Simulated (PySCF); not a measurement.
# C5H5F3O2: a tour of settings

Aim: see how C5H5F3O2 (`O=CCOCC(F)=C(F)F`) answers to the choice of functional, basis, grid and SCF options, and what happens with inputs that are wrong on purpose.

Computed with PySCF 2.14.0, with density-fitted response routines of our own, on a single molecule in the gas phase. Atoms count from 0, in the outputs and in this text.

## Step 1: The starting structure

15 atoms, charge 0, multiplicity 1; geometry from: GFN2-xTB.

Bonds of the start (Å): O0–C1 1.20, C1–C2 1.51, C2–O3 1.41, O3–C4 1.41, C4–C5 1.51, C5–F6 1.35, C5–C7 1.33, C7–F8 1.32, C7–F9 1.32, C1–H10 1.11, C2–H11 1.10, C2–H12 1.09, C4–H13 1.10, C4–H14 1.09.

## Step 2: NMR shieldings: PBE0/pcSseg-1

Job settings and geometry (Å):

```
{"job": {"kind": "nmr", "xc": "PBE0", "basis": "pcSseg-1"}, "charge": 0, "multiplicity": 1}
O      2.359619    -0.080979    -1.344612
C      2.300258     0.636083    -0.389210
C      1.425825     0.438838     0.826643
O      0.694392    -0.763691     0.866753
C     -0.291272    -0.920444    -0.133591
C     -1.459925     0.013294     0.045576
F     -1.331932     1.235989    -0.514370
C     -2.565686    -0.259259     0.727091
F     -3.592487     0.555030     0.904834
F     -2.788443    -1.429414     1.303661
H      2.904909     1.561747    -0.314171
H      0.775102     1.323862     0.912776
H      2.069582     0.415305     1.711483
H      0.128747    -0.766223    -1.134052
H     -0.633102    -1.952150    -0.030310
```

Method: GIAO PBE0/pcSseg-1 NMR shielding, non-relativistic, gas phase.

On the command line:

```bash
$ OMP_NUM_THREADS=1 python probes_run.py task.json out
```

This one command runs all jobs of the session in turn.

Log:

```text
coarse grid: 13960 points
cycle   1  E = -642.3816146761  dE =  1.743e+00  |g| = 1.130e+00  |ddm| = 3.521e+00
cycle   2  E = -641.7733382135  dE =  6.083e-01  |g| = 2.135e+00  |ddm| = 2.556e+00
cycle   3  E = -642.6029838516  dE = -8.296e-01  |g| = 2.282e-01  |ddm| = 1.940e+00
cycle   4  E = -642.6097224438  dE = -6.739e-03  |g| = 1.357e-01  |ddm| = 2.312e-01
cycle   5  E = -642.6128243826  dE = -3.102e-03  |g| = 1.735e-02  |ddm| = 9.472e-02
cycle   6  E = -642.6128692204  dE = -4.484e-05  |g| = 8.185e-03  |ddm| = 1.795e-02
cycle   7  E = -642.6128800256  dE = -1.081e-05  |g| = 1.664e-03  |ddm| = 6.417e-03
cycle   8  E = -642.6128804570  dE = -4.313e-07  |g| = 6.714e-04  |ddm| = 1.887e-03
final grid: 140128 points
cycle   9  E = -642.7119788420  dE = -3.304e-05  |g| = 1.409e-02  |ddm| = 2.802e-02
cycle  10  E = -642.7119001076  dE =  7.873e-05  |g| = 2.529e-02  |ddm| = 2.348e-02
cycle  11  E = -642.7120136221  dE = -1.135e-04  |g| = 2.525e-03  |ddm| = 1.636e-02
cycle  12  E = -642.7120147952  dE = -1.173e-06  |g| = 4.551e-04  |ddm| = 1.886e-03
cycle  13  E = -642.7120148258  dE = -3.058e-08  |g| = 1.604e-04  |ddm| = 4.744e-04
cycle  14  E = -642.7120148308  dE = -4.972e-09  |g| = 3.425e-05  |ddm| = 1.482e-04
cycle  15  E = -642.7120148310  dE = -2.190e-10  |g| = 1.206e-05  |ddm| = 3.381e-05
converged SCF energy = -642.7120148310

GIAO shielding tensors (ppm)
atom      isotropic    diamagn.    paramagn.     s11        s22        s33       span
  0 O     -351.572     401.394    -752.966   -992.455   -450.268    388.007   1380.462
  1 C      -17.660     248.250    -265.910   -115.372    -25.432     87.825    203.197
  2 C      108.248     249.708    -141.460     73.833     96.342    154.569     80.736
  3 O      289.826     396.383    -106.557    259.608    295.435    314.435     54.827
  4 C      120.180     245.459    -125.280     95.722    109.024    155.793     60.071
  5 C       46.452     253.365    -206.913     11.127     47.232     80.997     69.870
  6 F      352.380     475.305    -122.924    285.119    372.484    399.538    114.419
  7 C       18.265     251.422    -233.157    -44.761     41.980     57.577    102.337
  8 F      272.642     469.540    -196.899    245.688    282.083    290.154     44.465
  9 F      289.179     473.795    -184.616    255.923    295.607    316.008     60.085
 10 H       21.889      26.186      -4.296     19.741     20.851     25.077      5.336
 11 H       27.129      31.306      -4.177     22.844     27.111     31.433      8.589
 12 H       27.203      28.716      -1.513     23.212     25.808     32.590      9.378
 13 H       26.279      30.482      -4.203     21.083     27.460     30.294      9.212
 14 H       27.122      30.045      -2.923     23.032     26.728     31.606      8.573
```

Run time: 28 s. Hardware: 1 thread of Arm Neoverse V2, shared host; peak memory 0.84 GiB.

Shifts follow as δ = σ(reference) − σ, with reference shieldings (ppm) from runs at the same level and on the same kind of geometry: 1H TMS 31.72, 13C TMS 186.9, 19F CFCl3 170.9, 17O H2O 336.1. The references are single molecules in the gas phase, so shifts against H2O, NH3, PH3, H3PO4 or CFCl3 are not on the usual liquid scales and can be off by tens of ppm. Atoms listed in one row are averaged.

```csv
atoms,environment,σ (ppm),δ (ppm),δ scaled to CDCl3
C1,aldehyde carbonyl carbon,-17.7,204.6,197.8
C7,fully substituted alkene carbon bonded to F,18.3,168.7,162.7
C5,fully substituted alkene carbon bonded to F,46.5,140.5,135.2
C2,"sp3 CH2 bonded to O, α to a carbonyl",108.2,78.7,74.9
C4,allylic sp3 CH2 bonded to O,120.2,66.7,63.2
H10,hydrogen on an aldehyde carbonyl carbon,21.89,9.83,9.37
"H13, H14",hydrogen on an allylic sp3 CH2 bonded to O,26.70,5.02,4.83
"H11, H12","hydrogen on an sp3 CH2 bonded to O, α to a carbonyl",27.17,4.55,4.40
O0,aldehyde oxygen,-351.6,687.7,–
O3,ether oxygen,289.8,46.3,–
F8,vinylic fluorine,272.6,-101.7,–
F9,vinylic fluorine,289.2,-118.2,–
F6,vinylic fluorine,352.4,-181.4,–
```

The scaled column applies a straight-line fit of computed shieldings to shifts measured in CDCl3; 19F shifts take a fit of their own (root-mean-square error 0.16 ppm for H, 1.9 ppm for C).

The run also stored atomic charges by several schemes (e):

| atoms | Mulliken | IAO | Hirshfeld | ESP fit |
| --- | --- | --- | --- | --- |
| O0 | -0.35 | -0.37 | -0.20 | -0.44 |
| C1 | 0.21 | 0.25 | 0.14 | 0.50 |
| C2 | 0.02 | -0.11 | -0.01 | -0.03 |
| O3 | -0.50 | -0.38 | -0.14 | -0.27 |
| C4 | 0.10 | -0.08 | -0.01 | -0.21 |
| C5 | 0.03 | 0.15 | 0.03 | 0.00 |
| F6 | -0.28 | -0.27 | -0.08 | -0.13 |
| C7 | 0.56 | 0.52 | 0.15 | 0.36 |
| F8 | -0.23 | -0.23 | -0.06 | -0.13 |
| F9 | -0.23 | -0.24 | -0.06 | -0.13 |

Mayer bond orders: O0–C1 2.02, C1–C2 0.96, C2–O3 0.95, O3–C4 0.93, C4–C5 0.99, C5–F6 0.93, C5–C7 1.73, C7–F8 1.02, C7–F9 1.02.

## Step 3: Ultraviolet spectrum: PBE0/def2-SVPD

Settings changed since step 2:

```diff
@@ -1,2 +1,2 @@
-{"job": {"kind": "nmr", "xc": "PBE0", "basis": "pcSseg-1"}, "charge": 0, "multiplicity": 1}
+{"job": {"kind": "uv", "xc": "PBE0", "basis": "def2-SVPD", "nstates": 6, "ntriplets": 2}, "charge": 0, "multiplicity": 1}
 O      2.359619    -0.080979    -1.344612
```

With the program's defaults for keys left out, this is: TDDFT PBE0/def2-SVPD, vertical, gas phase, core orbitals frozen in the response.

Log:

```text
coarse grid: 13960 points
cycle   1  E = -642.0133397029  dE =  1.667e+00  |g| = 1.065e+00  |ddm| = 5.469e+00
cycle   2  E = -641.4150563531  dE =  5.983e-01  |g| = 2.059e+00  |ddm| = 3.345e+00
cycle   3  E = -642.2223340314  dE = -8.073e-01  |g| = 2.159e-01  |ddm| = 2.360e+00
cycle   4  E = -642.2285979555  dE = -6.264e-03  |g| = 1.265e-01  |ddm| = 3.182e-01
cycle   5  E = -642.2314507572  dE = -2.853e-03  |g| = 1.760e-02  |ddm| = 1.307e-01
cycle   6  E = -642.2314986754  dE = -4.792e-05  |g| = 8.268e-03  |ddm| = 3.321e-02
cycle   7  E = -642.2315107464  dE = -1.207e-05  |g| = 1.599e-03  |ddm| = 8.696e-03
cycle   8  E = -642.2315111804  dE = -4.339e-07  |g| = 6.193e-04  |ddm| = 2.641e-03
final grid: 140128 points
cycle   9  E = -642.3304402672  dE = -3.344e-05  |g| = 1.311e-02  |ddm| = 1.147e-01
cycle  10  E = -642.3303687435  dE =  7.152e-05  |g| = 2.357e-02  |ddm| = 3.450e-02
cycle  11  E = -642.3304718288  dE = -1.031e-04  |g| = 2.340e-03  |ddm| = 2.212e-02
cycle  12  E = -642.3304728891  dE = -1.060e-06  |g| = 4.193e-04  |ddm| = 2.623e-03
cycle  13  E = -642.3304729181  dE = -2.900e-08  |g| = 1.447e-04  |ddm| = 6.490e-04
cycle  14  E = -642.3304729224  dE = -4.346e-09  |g| = 3.374e-05  |ddm| = 2.245e-04
cycle  15  E = -642.3304729227  dE = -2.174e-10  |g| = 1.232e-05  |ddm| = 6.384e-05
converged SCF energy = -642.3304729227

Static polarisability (au): isotropic 70.266, principal 57.963 64.818 88.016

Singlet excitations
state   eV       nm        f      main configurations
  1   4.2482    291.9   0.00029   H->L 0.87
  2   5.7022    217.4   0.00208   H-1->L 0.88, H->L 0.08
  3   6.3394    195.6   0.00548   H-2->L 0.86
  4   6.3795    194.3   0.00070   H->L+1 0.91
  5   6.7045    184.9   0.01705   H-1->L+2 0.69, H-1->L+4 0.10, H->L+2 0.08
  6   6.9498    178.4   0.02133   H->L+2 0.81

Triplet excitations (Tamm-Dancoff, eV): 3.6377 4.3919
```

It took 56 s on 1 thread of Arm Neoverse V2, shared host; peak memory 1 GiB.

The orbitals next to the gap, with their largest atomic shares:

```
orbital     eV                      atoms
 HOMO−3  -9.99  O3 43 %, O0 13 %, C4 13 %
 HOMO−2  -8.98   O3 44 %, O0 18 %, C4 7 %
 HOMO−1  -7.76  C5 29 %, C7 25 %, F6 13 %
   HOMO  -7.64  O0 36 %, O3 21 %, C1 13 %
   LUMO  -1.18   C1 42 %, O0 36 %, C2 9 %
 LUMO+1  -0.11   C7 28 %, C5 23 %, C4 8 %
 LUMO+2   0.32   C7 22 %, C5 14 %, F6 9 %
```

With each of the 6 states as a Gaussian band of 0.4 eV half-width at 1/e, the curve within the window shown has maxima at 182 nm (ε 1,500) L/(mol cm). Beyond the last state computed it falls off for lack of states. The curve at chosen wavelengths:

nm, ε (L/mol/cm) and a bar:
```
      171        601 #############
      178       1337 ############################
      184       1433 ##############################
      191        970 ####################
      198        498 ##########
      205        236 #####
      211        143 ###
      218        102 ##
      225         70 #
      231         42 #
      238         19 
      245          7 
      252          3 
      258          2 
      265          4 
      272          6 
      279          9 
      285         11 
      292         12 
      299         11 
      305         10 
      312          7 
      319          5 
      326          3 
      332          2 
      339          1
```

Further results of this job:

```csv
property,computed
dipole moment (D),1.75
polarisability (Å³),10.41
HOMO–LUMO gap (eV),6.46
−ε(HOMO) (eV),7.64
```

## Step 4: Indirect couplings: PBE0/pcSseg-1

Settings changed since step 3:

```diff
@@ -1,2 +1,2 @@
-{"job": {"kind": "uv", "xc": "PBE0", "basis": "def2-SVPD", "nstates": 6, "ntriplets": 2}, "charge": 0, "multiplicity": 1}
+{"job": {"kind": "j", "xc": "PBE0", "basis": "pcSseg-1"}, "charge": 0, "multiplicity": 1}
 O      2.359619    -0.080979    -1.344612
```

With the program's defaults for keys left out, this is: PBE0/pcSseg-1 indirect spin-spin coupling, non-relativistic, gas phase.

Log:

```text
coarse grid: 13960 points
cycle   1  E = -642.3816146761  dE =  1.743e+00  |g| = 1.130e+00  |ddm| = 3.521e+00
cycle   2  E = -641.7733382135  dE =  6.083e-01  |g| = 2.135e+00  |ddm| = 2.556e+00
cycle   3  E = -642.6029838516  dE = -8.296e-01  |g| = 2.282e-01  |ddm| = 1.940e+00
cycle   4  E = -642.6097224438  dE = -6.739e-03  |g| = 1.357e-01  |ddm| = 2.312e-01
cycle   5  E = -642.6128243826  dE = -3.102e-03  |g| = 1.735e-02  |ddm| = 9.472e-02
cycle   6  E = -642.6128692204  dE = -4.484e-05  |g| = 8.185e-03  |ddm| = 1.795e-02
cycle   7  E = -642.6128800256  dE = -1.081e-05  |g| = 1.664e-03  |ddm| = 6.417e-03
cycle   8  E = -642.6128804570  dE = -4.313e-07  |g| = 6.714e-04  |ddm| = 1.887e-03
final grid: 140128 points
cycle   9  E = -642.7119788420  dE = -3.304e-05  |g| = 1.409e-02  |ddm| = 2.802e-02
cycle  10  E = -642.7119001076  dE =  7.873e-05  |g| = 2.529e-02  |ddm| = 2.348e-02
cycle  11  E = -642.7120136221  dE = -1.135e-04  |g| = 2.525e-03  |ddm| = 1.636e-02
cycle  12  E = -642.7120147952  dE = -1.173e-06  |g| = 4.551e-04  |ddm| = 1.886e-03
cycle  13  E = -642.7120148258  dE = -3.058e-08  |g| = 1.604e-04  |ddm| = 4.744e-04
cycle  14  E = -642.7120148308  dE = -4.972e-09  |g| = 3.425e-05  |ddm| = 1.482e-04
cycle  15  E = -642.7120148310  dE = -2.190e-10  |g| = 1.206e-05  |ddm| = 3.381e-05
converged SCF energy = -642.7120148310

Indirect spin-spin couplings (Hz)
  i      j    bonds     total        FC       PSO       DSO        SD
  0 O   10 H    2     -0.446    -3.979     3.142     0.391         -
  0 O   11 H    3     -3.097    -3.667     0.340     0.231         -
  0 O   12 H    3     -3.095    -3.683     0.330     0.257         -
  0 O   13 H    5      0.453     0.454     0.333    -0.334         -
  0 O   14 H    5      0.181     0.127    -0.009     0.063         -
  1 C    6 F    5     -0.173    -0.195    -0.122     0.127     0.017
  1 C   10 H    1    165.287   165.236    -1.014     1.064         -
  1 C   11 H    2     -0.797    -0.705    -0.238     0.145         -
  1 C   12 H    2     -3.886    -3.746    -0.208     0.067         -
  1 C   13 H    4      0.236     0.367    -0.405     0.273         -
  1 C   14 H    4     -0.342    -0.205     0.153    -0.291         -
  2 C    6 F    4      1.816     1.752     0.069     0.173    -0.178
  2 C    8 F    5     -0.172    -0.158     0.113    -0.134     0.007
  2 C   10 H    2     29.244    29.499    -0.213    -0.042         -
  2 C   11 H    1    152.016   150.640     0.208     1.168         -
  2 C   12 H    1    156.610   155.297     0.250     1.063         -
  2 C   13 H    3      2.314     2.309    -0.111     0.116         -
  2 C   14 H    3      8.536     8.624     0.427    -0.515         -
  3 O    6 F    3      2.651     0.562     1.514     0.039     0.536
  3 O    8 F    4     -1.110    -3.523     2.018     0.108     0.287
  3 O    9 F    4     -2.445    -2.368     0.149    -0.029    -0.197
  3 O   10 H    3     -1.329    -1.641     0.082     0.231         -
  3 O   11 H    2     -2.538    -2.030    -0.563     0.054         -
  3 O   12 H    2    -10.918   -10.196    -0.716    -0.007         -
  3 O   13 H    2     -2.381    -1.985    -0.428     0.033         -
  3 O   14 H    2    -11.937   -11.273    -0.620    -0.044         -
  4 C    6 F    2     21.839    20.421    -0.463     0.080     1.802
  4 C    8 F    3      2.160     0.483     0.908    -0.286     1.054
  4 C    9 F    3     -3.405    -2.617    -0.803     0.145    -0.130
  4 C   10 H    4     -0.245    -0.182     0.234    -0.298         -
  4 C   11 H    3      1.736     1.714    -0.066     0.089         -
  4 C   12 H    3      7.475     7.565     0.430    -0.521         -
  4 C   13 H    1    165.926   164.738    -0.075     1.263         -
  4 C   14 H    1    160.720   159.492     0.031     1.197         -
  5 C    6 F    1   -224.325  -239.957    10.832     1.121     3.679
  5 C    8 F    2     19.790    32.953   -25.593    -0.077    12.507
  5 C    9 F    2     62.964    58.211    -9.482     0.009    14.226
  5 C   11 H    4      0.875     0.784    -0.394     0.485         -
  5 C   12 H    4     -0.418    -0.384     0.150    -0.185         -
  5 C   13 H    2     -7.693    -7.587    -0.378     0.272         -
  5 C   14 H    2      2.035     2.134    -0.345     0.246         -
  6 F    7 C    2     52.932    47.506   -10.563     0.122    15.867
  6 F    8 F    3     72.696    14.580    11.655     0.086    46.374
  6 F    9 F    3   -131.736     7.421  -163.578    -1.539    25.960
  6 F   11 H    5      2.890     3.156    -2.125     1.929    -0.071
  6 F   12 H    5      1.696     1.712     0.935    -0.849    -0.102
  6 F   13 H    3      9.731     9.077     0.581     0.670    -0.598
  6 F   14 H    3     30.082    31.157     0.670    -1.672    -0.073
  7 C    8 F    1   -272.611  -240.036   -27.503     1.188    -6.261
  7 C    9 F    1   -251.575  -222.844   -24.367     1.192    -5.556
  7 C   12 H    5      0.192     0.202     0.117    -0.127         -
  7 C   13 H    3      5.161     5.135     0.244    -0.218         -
  7 C   14 H    3      0.639     0.804    -0.437     0.272         -
  8 F    9 F    2     58.869    82.224   -49.728    -0.728    27.101
  8 F   11 H    6      0.281    -0.038     0.219    -0.060     0.160
  8 F   12 H    6      0.178     0.173     0.613    -0.682     0.074
  8 F   13 H    4      7.230     6.979     1.648    -1.237    -0.160
  8 F   14 H    4     -2.123    -0.425    -0.361    -1.199    -0.138
  9 F   10 H    7     -0.174    -0.014     0.601    -0.742    -0.018
  9 F   11 H    6      0.172    -0.033     0.320    -0.384     0.270
  9 F   12 H    6      0.164     0.162     0.471    -0.551     0.082
  9 F   13 H    4      2.865     3.269     0.835    -0.997    -0.241
  9 F   14 H    4      4.277     3.825    -0.636     1.458    -0.369
 10 H   11 H    3     -0.595    -0.690     0.033     0.062         -
 10 H   12 H    3     -0.499    -0.543     0.194    -0.149         -
 11 H   12 H    2    -18.912   -18.928     1.658    -1.642         -
 11 H   13 H    4      0.615     0.681     0.088    -0.154         -
 11 H   14 H    4     -0.854    -0.575     1.516    -1.795         -
 12 H   13 H    4     -0.978    -0.677     1.532    -1.833         -
 12 H   14 H    4     -0.366    -0.131     1.581    -1.816         -
 13 H   14 H    2    -14.763   -14.796     1.523    -1.490         -
```

Run time: 50 s. Hardware: 1 thread of Arm Neoverse V2, shared host; peak memory 0.91 GiB.

The basis is not made for couplings: without tight functions at the nuclei these values are rough.

Beyond four bonds or across contacts, the largest of 1 Hz or more: F6–H11 2.9 Hz, F6–H12 1.7 Hz.

Couplings of 1 Hz or more over one to four bonds, nine at most for each number, with means over like pairs (isotopes 13C, 19F, 1H, 17O):

| pair | bonds | J (Hz) | Fermi contact (Hz) | dihedral (°) |
| --- | --- | --- | --- | --- |
| C7–F8 | 1 | -272.6 | -240.0 | – |
| C7–F9 | 1 | -251.6 | -222.8 | – |
| C5–F6 | 1 | -224.3 | -240.0 | – |
| C1–H10 | 1 | 165.3 | 165.2 | – |
| C4–H13 | 1 | 163.3 | 162.1 | – |
| C2–H11 | 1 | 154.3 | 153.0 | – |
| C5–F9 | 2 | 63.0 | 58.2 | – |
| F8–F9 | 2 | 58.9 | 82.2 | – |
| F6–C7 | 2 | 52.9 | 47.5 | – |
| C2–H10 | 2 | 29.2 | 29.5 | – |
| C4–F6 | 2 | 21.8 | 20.4 | – |
| C5–F8 | 2 | 19.8 | 33.0 | – |
| H11–H12 | 2 | -18.9 | -18.9 | – |
| H13–H14 | 2 | -14.8 | -14.8 | – |
| O3–H13 | 2 | -7.2 | -6.6 | – |
| F6–F9 | 3 | -131.7 | 7.4 | 180 |
| F6–F8 | 3 | 72.7 | 14.6 | 1 |
| F6–H13 | 3 | 19.9 | 20.1 | – |
| C2–H13 | 3 | 5.4 | 5.5 | – |
| C4–H11 | 3 | 4.6 | 4.6 | – |
| C4–F9 | 3 | -3.4 | -2.6 | -2 |
| O0–H11 | 3 | -3.1 | -3.7 | -121 |
| C7–H13 | 3 | 2.9 | 3.0 | – |
| O3–F6 | 3 | 2.7 | 0.6 | 87 |
| F9–H13 | 4 | 3.6 | 3.5 | – |
| F8–H13 | 4 | 2.6 | 3.3 | – |
| O3–F9 | 4 | -2.4 | -2.4 | – |
| C2–F6 | 4 | 1.8 | 1.8 | – |
| O3–F8 | 4 | -1.1 | -3.5 | – |

Means hide unlike values in this fixed geometry: O3–H13 from -11.9 to -2.4 Hz; F6–H13 from 9.7 to 30.1 Hz; C2–H13 from 2.3 to 8.5 Hz. They hold only if the pairs exchange fast.

The spin-dipole term was solved for some atoms only; pairs without it lack that part.

The response was solved for the nuclei of F, H alone, so couplings that need other nuclei can be missing.

Quadrupole couplings from the field gradients of the same density:

```csv
atom,isotope,eQq/h (MHz),η
O3,17O,-12.4,0.96
O0,17O,12.2,0.57
```

Shifts (PBE0/pcSseg-1, scaled to CDCl3) and these couplings together give the proton spectrum at 500 MHz below.

1H NMR δ 9.37 (s, 1H), 4.83 (ddd, J = 19.9, 3.6, 2.6 Hz, 2H), 4.40 (d, J = 2.3 Hz, 2H). The letters are first-order; like nuclei with unlike couplings give more lines.

(Continued in part 2 of 2.)
